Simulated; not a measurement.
## CH₄Cl₂OSn, SMILES [CH3][Sn]([OH])([Cl])[Cl]: vertical energies of changing the electron count, step by step

Computed with the Python package of the program (0.2.0).

At the Python prompt:
```pycon
>>> import dft as az
>>> def energy_of(molecule, charge=0, unpaired=0):
...     calc = molecule.calculation().basis(gaussian="def2-SVPD").functional("HF").accuracy("medium")
...     if charge:
...         calc = calc.charge(charge)
...     if unpaired:
...         calc = calc.spin("collinear", total=unpaired)
...     report = calc.run(threads=1, backend="cpu").report
...     if report["published_state_doubts"]:
...         print("  doubts:", report["published_state_doubts"])
...     return report["free_energy_ev"]
...
>>> GEOMETRY = """
... C    -1.30310    0.16400    0.05320
... Sn    0.71950   -0.10880   -0.39310
... O     1.54410   -1.04730    1.11230
... Cl    1.00000   -1.39790   -2.34670
... Cl    1.77920    1.96690   -0.73610
... H    -1.44720    0.83690    0.96030
... H    -1.80260    0.74130   -0.80390
... H    -1.81070   -0.75350    0.18760
... H     1.40940   -0.44780    1.94930
... """
>>> geometry = az.Crystal.molecule()
>>> for line in GEOMETRY.strip().splitlines():
...     symbol, *xyz = line.split()
...     geometry = geometry.atom(symbol, [float(v) for v in xyz])
...
>>> # delta-SCF style differences, no relaxation
>>> parent = energy_of(geometry, 0, 0)
>>> cation = energy_of(geometry, 1, 1)
>>> print(f"E(N)   = {parent:.5f} eV")
E(N)   = -33936.63048 eV
>>> print(f"E(N-1) = {cation:.5f} eV  (1 unpaired)")
E(N-1) = -33926.47533 eV  (1 unpaired)
>>> print(f"vertical ionisation energy {cation - parent:.3f} eV")
vertical ionisation energy 10.155 eV
>>> anion = energy_of(geometry, -1, 1)
>>> print(f"E(N+1) = {anion:.5f} eV  (1 unpaired)")
E(N+1) = -33935.93918 eV  (1 unpaired)
>>> print(f"vertical electron affinity {parent - anion:.3f} eV" + ("" if anion < parent else " (unbound in this basis)"))
vertical electron affinity -0.691 eV (unbound in this basis)
>>> print(f"fundamental gap IP - EA = {cation + anion - 2 * parent:.3f} eV")
fundamental gap IP - EA = 10.846 eV
```

At this unrelaxed geometry removing an electron costs 10.16 eV and an added one is unbound in this basis (by 0.69 eV).

The settings weren't tested for convergence. The geometry is a force-field or estimated start, not a minimum of this method, and the basis set is short of its limit. All parts are taken at fixed geometry, without zero-point energy. At an unrelaxed start these energies can be a whole eV from those at the minimum, and a small affinity can change sign. def2 sets replace the cores of elements past krypton by effective core potentials. Hartree-Fock leaves correlation out, so bond, atomisation and ionisation energies come out well too low. A negative electron affinity means that the anion is unbound here; its size hangs on the basis and tends to about zero as the basis grows, and so does its part in any gap built on it. Timing: 96 s on 1 thread of Arm Neoverse V2, on a shared host, peak memory 0.75 GiB.
